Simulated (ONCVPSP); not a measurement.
# An ONCV potential for Ra, from input to tests

Aim: build the potential from the settings below, then test how well it stands in for the atom: other configurations, scattering, ghost states and the plane-wave cutoff that it needs.

Method: ONCVPSP 4.0.1.1 (patched build), PBEsol, scalar-relativistic.

### Step 1. The design

Typed settings, in words:

```json
{
 "element": "radium (Ra, Z = 88)",
 "type": "optimised norm-conserving Vanderbilt (ONCV)",
 "frozen core": "[Xe] 4f14 5d10",
 "valence charge": "10",
 "reference configuration": "6s2 6p6 7s2",
 "partial waves": "6s+7s: rc 2.75 bohr, ncon 3, nbas 6, qcut 3.9 1/bohr, 2 projectors; 6p: rc 2.20 bohr, ncon 4, nbas 7, qcut 4.5 1/bohr, 2 projectors, debl 2.3 Ha; d scattering state at 0.16 Ha: rc 2.20 bohr, ncon 4, nbas 8, qcut 3.7 1/bohr, local; f scattering state at 0.2 Ha: rc 2.80 bohr, ncon 4, nbas 8, qcut 4 1/bohr, 3 projectors, debl 3.1 Ha",
 "local potential": "the d channel",
 "core correction": "Teter function, fcfact 3.25, rcfact 1.65"
}
```

The outer shells as boxes (Hund's rule for the drawing; the calculation is spin-unpolarised):

```
[Xe] core
4f [↑↓][↑↓][↑↓][↑↓][↑↓][↑↓][↑↓]
5d [↑↓][↑↓][↑↓][↑↓][↑↓]
6s [↑↓]
6p [↑↓][↑↓][↑↓]
7s [↑↓]
```

An earlier all-electron run gives the scale for the radii.

All-electron outer shells of the reference configuration (PBEsol, scalar-relativistic, ld1.x):

| shell | level (eV) | outermost node (bohr) | outermost maximum (bohr) |
| --- | --- | --- | --- |
| 6s | -35.03 | 0.86 | 1.51 |
| 6p | -16.60 | 0.98 | 1.84 |
| 7s | -3.31 | 2.00 | 4.10 |
| 6d | -1.33 | 1.22 | 3.03 |
| 7p | -0.99 | 2.56 | 5.67 |

### Step 2. Generating the potential

File Ra.dat:

```
# ATOM AND REFERENCE CONFIGURATION
# atsym  z   nc   nv     iexc    psfile
  Ra 88.00   13    3  -116133      upf
#
#   n    l    f
    1    0    2.00
    2    0    2.00
    2    1    6.00
    3    0    2.00
    3    1    6.00
    3    2   10.00
    4    0    2.00
    4    1    6.00
    4    2   10.00
    4    3   14.00
    5    0    2.00
    5    1    6.00
    5    2   10.00
    6    0    2.00
    6    1    6.00
    7    0    2.00
#
# PSEUDOPOTENTIAL AND OPTIMIZATION
# lmax
    3
#
#   l,   rc,      ep,       ncon, nbas, qcut
    0    2.75    0.00    3    6    3.90
    1    2.20    0.00    4    7    4.50
    2    2.20    0.16    4    8    3.70
    3    2.80    0.20    4    8    4.00
#
# LOCAL POTENTIAL
# lloc, lpopt,  rc(5),   dvloc0
    2    5    2.20    0.00
#
# VANDERBILT-KLEINMAN-BYLANDER PROJECTORs
# l, nproj, debl
    0    2    2.70
    1    2    2.30
    2    0    3.90
    3    3    3.10
#
# MODEL CORE CHARGE
# icmod, fcfact, rcfact
    3    3.25    1.65
#
# LOG DERIVATIVE ANALYSIS
# epsh1, epsh2, depsh
   -3.00    5.00    0.02
#
# OUTPUT GRID
# rlmax, drl
    6.00    0.01
#
# TEST CONFIGURATIONS
# ncnf
    4
# nvcnf
#   n    l    f
    3
    6    0    2.00
    6    1    6.00
    7    0    1.00
#
    3
    6    0    2.00
    6    1    6.00
    7    0    0.00
#
    3
    6    0    2.00
    6    1    6.00
    7    0    1.50
#
    4
    6    0    2.00
    6    1    6.00
    7    0    0.00
    7    1    2.00
#
```

Run with:

```sh
$ oncvpsp.x < Ra.dat > Ra.out
```

Output in Ra.out (without the consistency checks and plot data):

```text
ONCVPSP  (Optimized Norm-Conservinng Vanderbilt PSeudopotential)
scalar-relativistic version 4.0.1.1, modified

#   n    l    f        energy (Ha)
    1    0    2.00    -3.8296383E+03
    2    0    2.00    -7.0380693E+02
    2    1    6.00    -5.9279387E+02
    3    0    2.00    -1.7457528E+02
    3    1    6.00    -1.4340607E+02
    3    2   10.00    -1.1456710E+02
    4    0    2.00    -4.2815904E+01
    4    1    6.00    -3.2622048E+01
    4    2   10.00    -2.1759299E+01
    4    3   14.00    -1.0015596E+01
    5    0    2.00    -8.9094681E+00
    5    1    6.00    -5.8637761E+00
    5    2   10.00    -2.5423962E+00
    6    0    2.00    -1.2872864E+00
    6    1    6.00    -6.1018337E-01
    7    0    2.00    -1.2153654E-01

Reference configufation results
  iterations    23
  all-electron total energy (Ha)   -2.49680049D+04

Begin loop to  construct optimized pseudo wave functions
and semi-local pseudopoentials for all angular momenta

Calculating optimized projector #   1

 for l=   0

    Fraction of norm inside rc  0.962329
    Optimizing pswf for qcut=   3.90 a_B^-1,  ecut=   7.59 Ha
    Residual kinetic energy error=  1.16D-05 Ha

    Energy error per electron        Cutoff
         Ha          eV             Ha
         0.01000     0.27211        1.91
         0.00100     0.02721        5.01
         0.00010     0.00272        6.50
         0.00001     0.00027        7.98

Calculating optimized projector #   2

 for l=   0

    Fraction of norm inside rc  0.078747
    Optimizing pswf for qcut=   3.90 a_B^-1,  ecut=   7.59 Ha
    Residual kinetic energy error=  1.71D-05 Ha

    Energy error per electron        Cutoff
         Ha          eV             Ha
         0.01000     0.27211        1.59
         0.00100     0.02721        4.87
         0.00010     0.00272        6.59
         0.00001     0.00027        8.57

   Wellstate for l =  1  n =  8
     eigenvalue =   1.6898
     asymptotic potential =   2.1898
     half-point radius =  4.2407

Calculating optimized projector #   1

 for l=   1

    Fraction of norm inside rc  0.606464
    Optimizing pswf for qcut=   4.51 a_B^-1,  ecut=  10.17 Ha
    Residual kinetic energy error=  4.54D-04 Ha

    Energy error per electron        Cutoff
         Ha          eV             Ha
         0.01000     0.27211        6.40
         0.00100     0.02721        9.28
         0.00010     0.00272       23.52
         0.00001     0.00027       30.70

Calculating optimized projector #   2

 for l=   1

    Fraction of norm inside rc  0.108674
    Optimizing pswf for qcut=   4.51 a_B^-1,  ecut=  10.17 Ha
    Residual kinetic energy error=  1.73D-03 Ha

    Energy error per electron        Cutoff
         Ha          eV             Ha
         0.01000     0.27211        7.87
         0.00100     0.02721       11.27
         0.00010     0.00272       27.71
         0.00001     0.00027       36.33

WARNING wellstate: moderately localized bound state found for n= 6 l=  2
WARNING scattering state with energy  0.05000000
WARNING will be used for the first projector

   Wellstate for l =  2  n =  6
     eigenvalue =   0.0500
     asymptotic potential =   0.5500
     half-point radius =  4.4477

Calculating optimized projector #   1

 for l=   2

    Fraction of norm inside rc  0.226118
    Optimizing pswf for qcut=   3.69 a_B^-1,  ecut=   6.81 Ha
    Residual kinetic energy error=  2.15D-04 Ha

    Energy error per electron        Cutoff
         Ha          eV             Ha
         0.01000     0.27211        2.48
         0.00100     0.02721        3.66
         0.00010     0.00272       28.35
         0.00001     0.00027       49.03

   Wellstate for l =  3  n =  6
     eigenvalue =   0.2000
     asymptotic potential =   0.7000
     half-point radius = 12.4904

   Wellstate for l =  3  n =  8
     eigenvalue =   3.3000
     asymptotic potential =   3.8000
     half-point radius =  4.3910

   Wellstate for l =  3  n = 10
     eigenvalue =   6.4000
     asymptotic potential =   6.9000
     half-point radius =  4.6099

Calculating optimized projector #   1

 for l=   3

    Fraction of norm inside rc  0.318459
    Optimizing pswf for qcut=   4.00 a_B^-1,  ecut=   8.02 Ha
    Residual kinetic energy error=  9.68D-03 Ha

    Energy error per electron        Cutoff
         Ha          eV             Ha
         0.01000     0.27211        7.98
         0.00100     0.02721       28.96
         0.00010     0.00272       35.11
         0.00001     0.00027       47.77

Calculating optimized projector #   2

 for l=   3

    Fraction of norm inside rc  0.226150
    Optimizing pswf for qcut=   4.00 a_B^-1,  ecut=   8.02 Ha
    Residual kinetic energy error=  7.09D-01 Ha

    Energy error per electron        Cutoff
         Ha          eV             Ha
         0.01000     0.27211       39.87
         0.00100     0.02721       46.13
         0.00010     0.00272       59.25
         0.00001     0.00027       91.05

Calculating optimized projector #   3

 for l=   3

    Fraction of norm inside rc  0.164236
    Optimizing pswf for qcut=   4.00 a_B^-1,  ecut=   8.02 Ha
    Residual kinetic energy error=  2.03D+00 Ha

    Energy error per electron        Cutoff
         Ha          eV             Ha
         0.01000     0.27211       24.29
         0.00100     0.02721       48.92
         0.00010     0.00272       54.94
         0.00001     0.00027       59.76

Construct Vanderbilt / Kleinmman-Bylander projectors

B matrix Hermiticity error, ll=   0
   1   2    8.2291E-05

  Orthonormal projector coefficients  1.8234E+00 -1.4461E+00

B matrix Hermiticity error, ll=   1
   1   2   -2.2600E-04

  Orthonormal projector coefficients  3.0579E+00 -5.7789E-01

B matrix Hermiticity error, ll=   3
   1   2   -1.4334E-04
   1   3   -2.8576E-04
   2   3   -2.4763E-04

  Orthonormal projector coefficients -5.9498E+00 -4.2034E+00 -2.2684E+00

Model core correction analysis
  based on d2Exc/dn_idn_j

d2excae - all-electron derivatives

   -2.253783D-02   -1.803837D-02   -1.461261D-03
   -1.803830D-02   -1.997769D-02   -3.516538D-03
   -1.461065D-03   -3.515679D-03   -2.428514D-02

d2excps - pseudofunction derivatives with no core correction

   -3.917258D-02   -2.248832D-02   -3.063858D-03
   -2.248915D-02   -2.312026D-02   -3.865486D-03
   -3.064740D-03   -3.864633D-03   -2.442815D-02

rms 2nd derivative error    6.070027E-03

rmatch, rhocmatch    1.4746    1.9804

Teter function model core charge with specified parameters

d2excps - pseudofunction derivatives with core correction

   -2.128031D-02   -1.472498D-02   -1.766303D-03
   -1.472492D-02   -1.708233D-02   -3.509913D-03
   -1.766153D-03   -3.509293D-03   -2.422161D-02

rms 2nd derivative error    1.888909E-03

Pseudoatom total energy  -24.647215

Diagnostic tests using Vanderbilt-Kleinman-Bylander pseudopotentials
  1 or more projectors used as specified by nproj input data

   l    rcore       rmatch      e in        delta e   norm test  slope test

   0   2.7635487   2.8474561  -1.2872864   0.0000071   1.0001554   1.0001535
   0   2.7635487   2.8474561  -0.1215365   0.0000021   1.0000297   1.0000028

   1   2.2016276   2.2684738  -0.6101834  -0.0000027   1.0000657   1.0000783
   1   2.2016276   2.2684738   1.6898166   0.0000192   1.0002664   1.0002664

   2   2.2016276   2.2684738   0.0500000   0.0000032   1.0000011   1.0000011

   3   2.8135917   2.8990184   0.2000000   0.0000001   0.9998483   0.9998483
   3   2.8135917   2.8990184   3.3000000   0.0000171   1.0002673   1.0002673
   3   2.8135917   2.8990184   6.4000000   0.0000115   1.0001693   1.0001693

 Testing for bound ghosts
   n   l    E NL Schr. Eq   E Basis Diag.   E Cutoff

   1   0       -1.287279       -1.267108     16.91
   2   0       -0.121534       -0.106599     16.91

   2   1       -0.610186       -0.609971     45.81

 Testing for highly-localized positive-energy ghosts
       l    <radius>/rc     E Basis Diag.   E Cutoff

Test configuration 0

   n   l     f        eae           eps        diff
   1   0  2.0000-3829.63832766
   2   0  2.0000 -703.80693173
   2   1  6.0000 -592.79386708
   3   0  2.0000 -174.57527647
   3   1  6.0000 -143.40607156
   3   2 10.0000 -114.56710273
   4   0  2.0000  -42.81590364
   4   1  6.0000  -32.62204833
   4   2 10.0000  -21.75929865
   4   3 14.0000  -10.01559593
   5   0  2.0000   -8.90946811
   5   1  6.0000   -5.86377610
   5   2 10.0000   -2.54239624
   6   0  2.0000   -1.28728637   -1.28727928    7.09D-06
   6   1  6.0000   -0.61018337   -0.61018610   -2.73D-06
   7   0  2.0000   -0.12153654   -0.12153442    2.12D-06

    Total energies and differences
      AE_ref= -2.49680049D+04  AE_tst= -2.49680049D+04  dif=  0.00D+00
      PS_ref= -2.46472150D+01  PS_tst= -2.46472150D+01  dif=  2.49D-14
      PSP excitation error= -2.49D-14

Test configuration 1

   n   l     f        eae           eps        diff
   1   0  2.0000-3829.85007194
   2   0  2.0000 -704.01852902
   2   1  6.0000 -593.00545359
   3   0  2.0000 -174.78683869
   3   1  6.0000 -143.61762968
   3   2 10.0000 -114.77866416
   4   0  2.0000  -43.02738017
   4   1  6.0000  -32.83350581
   4   2 10.0000  -21.97074013
   4   3 14.0000  -10.22703008
   5   0  2.0000   -9.12058359
   5   1  6.0000   -6.07474927
   5   2 10.0000   -2.75305833
   6   0  2.0000   -1.49670814   -1.49748941   -7.81D-04
   6   1  6.0000   -0.81724467   -0.81716811    7.66D-05
   7   0  1.0000   -0.28346222   -0.28370016   -2.38D-04

    Total energies and differences
      AE_ref= -2.49680049D+04  AE_tst= -2.49678038D+04  dif=  2.01D-01
      PS_ref= -2.46472150D+01  PS_tst= -2.44460343D+01  dif=  2.01D-01
      PSP excitation error= -1.04D-04

Test configuration 2

   n   l     f        eae           eps        diff
   1   0  2.0000-3830.09736643
   2   0  2.0000 -704.26553919
   2   1  6.0000 -593.25244253
   3   0  2.0000 -175.03377778
   3   1  6.0000 -143.86456071
   3   2 10.0000 -115.02560219
   4   0  2.0000  -43.27414921
   4   1  6.0000  -33.08023747
   4   2 10.0000  -22.21744063
   4   3 14.0000  -10.47371640
   5   0  2.0000   -9.36664845
   5   1  6.0000   -6.32053996
   5   2 10.0000   -2.99826134
   6   0  2.0000   -1.73924510   -1.74234343   -3.10D-03
   6   1  6.0000   -1.05471438   -1.05534358   -6.29D-04

    Total energies and differences
      AE_ref= -2.49680049D+04  AE_tst= -2.49674336D+04  dif=  5.71D-01
      PS_ref= -2.46472150D+01  PS_tst= -2.40748034D+01  dif=  5.72D-01
      PSP excitation error= -1.07D-03

Test configuration 3

   n   l     f        eae           eps        diff
   1   0  2.0000-3829.73922601
   2   0  2.0000 -703.90777366
   2   1  6.0000 -592.89470460
   3   0  2.0000 -174.67610591
   3   1  6.0000 -143.50689939
   3   2 10.0000 -114.66793179
   4   0  2.0000  -42.91670050
   4   1  6.0000  -32.72283783
   4   2 10.0000  -21.86008196
   4   3 14.0000  -10.11637645
   5   0  2.0000   -9.01012566
   5   1  6.0000   -5.96437824
   5   2 10.0000   -2.64287662
   6   0  2.0000   -1.38729370   -1.38757105   -2.77D-04
   6   1  6.0000   -0.70926930   -0.70921119    5.81D-05
   7   0  1.5000   -0.20042226   -0.20046987   -4.76D-05

    Total energies and differences
      AE_ref= -2.49680049D+04  AE_tst= -2.49679246D+04  dif=  8.03D-02
      PS_ref= -2.46472150D+01  PS_tst= -2.45669317D+01  dif=  8.03D-02
      PSP excitation error= -2.12D-05

Test configuration 4

   n   l     f        eae           eps        diff
   1   0  2.0000-3829.73846808
   2   0  2.0000 -703.90707843
   2   1  6.0000 -592.89395062
   3   0  2.0000 -174.67558005
   3   1  6.0000 -143.50636467
   3   2 10.0000 -114.66739884
   4   0  2.0000  -42.91619686
   4   1  6.0000  -32.72231869
   4   2 10.0000  -21.85955253
   4   3 14.0000  -10.11585069
   5   0  2.0000   -9.00942115
   5   1  6.0000   -5.96353217
   5   2 10.0000   -2.64177515
   6   0  2.0000   -1.38578896   -1.38774720   -1.96D-03
   6   1  6.0000   -0.70455917   -0.70451627    4.29D-05
   7   1  2.0000   -0.07637373   -0.07640668   -3.29D-05

    Total energies and differences
      AE_ref= -2.49680049D+04  AE_tst= -2.49678265D+04  dif=  1.78D-01
      PS_ref= -2.46472150D+01  PS_tst= -2.44683262D+01  dif=  1.79D-01
      PSP excitation error= -5.20D-04
```

Run time: 5.9 s. Hardware: 1 thread of Neoverse-V2, shared host.

The projector energies used in the d channel were 0.050 Ha; the program set a typed value aside.

Partial waves on a coarse radial grid (AE all-electron, PS pseudo):

```csv
r (bohr),6s AE,6s PS
0.140,-0.1878,0.1083
0.280,0.3384,0.2159
0.420,-0.1412,0.3216
0.560,-0.4972,0.4238
0.700,-0.3939,0.5200
0.840,-0.0473,0.6071
0.980,0.3279,0.6820
1.120,0.6250,0.7414
1.260,0.8158,0.7826
1.400,0.9102,0.8038
1.540,0.9304,0.8045
1.680,0.8995,0.7855
1.820,0.8368,0.7488
1.960,0.7570,0.6976
2.100,0.6706,0.6356
2.240,0.5845,0.5671
2.380,0.5029,0.4962
2.520,0.4283,0.4266
2.660,0.3617,0.3616
2.800,0.3034,0.3034
2.940,0.2531,0.2530
3.080,0.2101,0.2100
3.220,0.1737,0.1737
3.360,0.1432,0.1432
3.500,0.1177,0.1177
3.640,0.0966,0.0966
```

Densities times 4π (e/bohr³); a dash where the program caps the true core:

```csv
r (bohr),pseudo valence,true core,model core
0.140,1.329,–,6.369
0.420,1.38,–,5.856
0.700,1.542,–,4.944
0.980,1.797,–,3.822
1.260,1.995,5.958,2.692
1.540,1.932,1.412,1.716
1.820,1.526,0.3298,0.9796
2.100,0.9961,0.07745,0.4931
2.380,0.587,0.01834,0.2137
2.660,0.3368,0.004386,0.07661
2.940,0.1982,0.001057,0.02103
3.220,0.1239,0.0002572,0.003673
3.500,0.08318,6.315e-05,0.0001869
```

### Step 3. Transferability, from the output's test configurations

The tests as a table, with energies relative to 6s2 6p6 7s2.

| valence configuration | charge | ΔE all-electron (eV) | error AE − PS (meV) |
| --- | --- | --- | --- |
| 6s2 6p6 7s1 | +1 | 5.472 | -2.8 |
| 6s2 6p6 7s0 | +2 | 15.547 | -29 |
| 6s2 6p6 7s1.5 | +0.5 | 2.184 | -0.6 |
| 6s2 6p6 7s0 7p2 | 0 | 4.854 | -14 |

### Step 4. Logarithmic derivatives

Taken from the files of the generation run. The phase is arctan(r·R′/R) of the radial function R, unwrapped, with energies in Ha. A pole is an energy at which the radial function vanishes at the test radius. The pseudo phase is shifted by a multiple of π to meet the all-electron one at the reference energy. Levels narrower than the energy grid can be missing from the poles. The last column is the largest difference on the grid between −0.5 and +0.5 Ha.

| channel | radius (bohr) | reference (Ha) | poles AE | poles PS | window around the reference with phases within 0.05 rad (Ha) | largest difference near zero (rad) |
| --- | --- | --- | --- | --- | --- | --- |
| s | 2.80 | -0.12 | -1.15, 2.30 | -1.15, 2.11 | below 2.6 | 0.005 |
| p | 2.23 | -0.61 | 0.57 | 0.57 | the whole range | 0.000 |
| d | 2.23 | 0.05 | -2.50, 2.38 | 2.00 | -2.0 to 2.1 | 0.013 |
| f | 2.85 | 0.20 | 0.37, 2.66 | 0.37, 2.66 | below 0.8 | 0.026 |

Phases (rad) along the scan:

```csv
E (Ha),f AE,f PS,p AE,p PS
-2.98,1.409,1.407,1.274,1.274
-2.54,1.394,1.392,1.217,1.216
-2.10,1.374,1.372,1.116,1.116
-1.66,1.347,1.344,0.896,0.896
-1.22,1.305,1.300,0.221,0.220
-0.78,1.227,1.220,-0.893,-0.893
-0.34,1.007,0.993,-1.311,-1.311
0.10,-0.883,-0.888,-1.473,-1.473
0.54,-1.740,-1.751,-1.565,-1.565
0.98,-2.445,-2.547,-1.635,-1.635
1.42,-4.186,-4.222,-1.702,-1.702
1.86,-4.531,-4.537,-1.787,-1.787
2.30,-4.650,-4.651,-1.927,-1.927
2.74,-4.724,-4.724,-2.265,-2.267
3.18,-4.796,-4.796,-3.320,-3.330
3.62,-4.907,-4.907,-4.153,-4.160
4.06,-5.293,-5.294,-4.407,-4.412
4.50,-7.240,-7.237,-4.517,-4.521
4.94,-7.642,-7.641,-4.580,-4.584
```

### Step 5. Plane-wave cutoff and ghosts

From the same output: the cutoffs (Ha) at which the residual kinetic energy of the hardest occupied pseudo-wave falls to 1 and 0.1 mHa per electron are 9.3 Ha and 24 Ha.

The program's own ghost test: no bound ghost flagged; no localised positive-energy state flagged.

Cutoff (Ha) at which the first wave of each channel reaches a given error (Ha per electron):

```csv
error,s,p,d,f
1.0e-02,1.9,6.4,2.5,8.0
3.2e-03,4.1,8.1,3.0,14.0
1.0e-03,5.0,9.3,3.7,29.0
3.2e-04,5.8,11.8,4.4,32.8
1.0e-04,6.5,23.5,28.3,35.1
3.2e-05,7.2,28.2,44.9,40.5
1.0e-05,8.0,30.7,49.0,47.8
```

### Step 6. Results

| quantity | value |
| --- | --- |
| cutoffs for 1 and 0.1 mHa per electron, occupied waves | 9.3 Ha and 24 Ha |
| bound ghosts | none found |
| GHOST(+) flags | none at low energy |
| largest test error (AE − PS) | -29 meV, for 6s2 6p6 7s0 |
| largest phase difference near zero energy, channels read | 0.026 rad |
| rms error of d²Exc/dn², without and with the model core | 6.07 and 1.89 mHa |
| projector energies reset by the program | d: 0.050 Ha |

The worst unpolarised test, 6s2 6p6 7s0, is off by 29 meV on 15.5 eV; by total energies transferability rates as fair. By its cutoff, 9.3 Ha for the looser tolerance, it is soft on the atom at that tolerance. The tighter tolerance needs 24 Ha, and converged work needs a cutoff nearer that. At the looser tolerance the 6p wave is the slowest; 6s needs 5 Ha. That counts occupied waves only; other projectors can need more. The program's ghost test flags no bound state. Near zero energy the phases of the channels with partial waves agree within 0.026 rad. All of this concerns the isolated atom, not yet a solid.
